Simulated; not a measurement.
# B2As2H: the cost of one run

Program: an electronic-structure code. Level of theory: DFT PBE+D3(BJ), scalar-relativistic, plane waves, PAW. These are calculated values, not measurements.

19 further runs of the same task are left out: 1 that didn't finish, 18 set aside as unsound or not needed.

### Step 1. The starting structure

It takes space group Cm (No. 8, monoclinic). The conventional cell has a = 11.692 Å, b = 6.751 Å, c = 18.000 Å, α = 90.00°, β = 90.00°, γ = 90.00°. B (site symmetry 1) is surrounded by 1 H at 1.85 Å and 3 As at 1.95 Å. B (site symmetry m) has 1 H at 1.64 Å as nearest neighbours. B (site symmetry m) is surrounded by 3 As at 1.95 Å. As (site symmetry 1) is surrounded by 1 H at 1.85 Å and 3 B at 1.95 Å. Around As (site symmetry m) lie 3 B at 1.95 Å. As (site symmetry m) has 1 H at 1.64 Å as nearest neighbours. Around H (site symmetry m) lie 1 H at 0.75 Å.

Structure file:

```cif
data_structure
_symmetry_space_group_name_H-M 'Cm'
_symmetry_Int_Tables_number 8
_cell_length_a 11.6922
_cell_length_b 6.7505
_cell_length_c 18.0000
_cell_angle_alpha 90.000
_cell_angle_beta 90.000
_cell_angle_gamma 90.000
_cell_volume 1420.72
loop_
_atom_site_label
_atom_site_type_symbol
_atom_site_symmetry_multiplicity
_atom_site_Wyckoff_symbol
_atom_site_fract_x
_atom_site_fract_y
_atom_site_fract_z
_atom_site_occupancy
B1 B 4 b 0.91667 0.25000 0.22222 1
B2 B 2 a 0.66667 0.50000 0.22222 1
B3 B 2 a 0.16667 0.50000 0.22222 1
As1 As 4 b 0.08333 0.25000 0.22222 1
As2 As 2 a 0.83333 0.50000 0.22222 1
As3 As 2 a 0.33333 0.50000 0.22222 1
H1 H 2 a 0.46793 0.50000 0.24722 1
H2 H 2 a 0.53207 0.50000 0.24722 1
```

This is the geometry of the first run shown, built on a cell relaxed beforehand with the same method.

### Step 2. What is varied

Atoms count from 1 in the order of the input.

H2 lies flat over one site of a rigid substrate while its bond length and height are varied.

- distance H9-H10: 8 values from 0.650 to 2.650 Å
- height of the H2 axis above the plane of B1: 9 values from 0.45 to 3.60 Å

Nothing else is relaxed. Points are written as (first, second).

### Step 3. Grid point (0.750 Å, 0.45 Å)

A dipole layer in the vacuum cancels the field that periodic copies would set up if the slab's two faces differ.

Input file input.yaml:

```yaml
crystal:
  lattice:
    - [6.7505164773, 1.0e-10, 0.0]
    - [-3.3752582387, 5.8461187579, 0.0]
    - [0.0, 0.0, 18.0]
  atoms:
    - { symbol: B, position: [0.1666666667, 0.3333333333, 0.2222222222] }
    - { symbol: B, position: [0.1666666667, 0.8333333333, 0.2222222222] }
    - { symbol: B, position: [0.6666666667, 0.3333333333, 0.2222222222] }
    - { symbol: B, position: [0.6666666667, 0.8333333333, 0.2222222222] }
    - { symbol: As, position: [0.3333333333, 0.1666666667, 0.2222222222] }
    - { symbol: As, position: [0.3333333333, 0.6666666667, 0.2222222222] }
    - { symbol: As, position: [0.8333333333, 0.1666666667, 0.2222222222] }
    - { symbol: As, position: [0.8333333333, 0.6666666667, 0.2222222222] }
    - { symbol: H, position: [0.9679274391, 0.0320725609, 0.2472222222] }
    - { symbol: H, position: [1.0320725609, -0.0320725609, 0.2472222222] }
basis:
  ecutwfc: 420
kpoints:
  mp_grid: { grid: [6, 6, 1] }
hamiltonian:
  xc: pbe
  dispersion: d3bj
scf:
  occupations: { method: gaussian, width: 0.05 }
output:
  forces: true
  eigenvalues: true
efield:
  axis: 3
  dipole_correction: true
  ramp_width: 0.04
```

On the command line:

```bash
$ dft run input.yaml --threads 1 --pin off --max-ram 3072MiB --backend cpu --events-out ev --progress --plain --runs-dir out
```

**Question.** How long does this run take on 1 thread of Arm Neoverse V1, shared host, and how much memory does it need?

About 40 s, with a peak of 0.81 GiB.
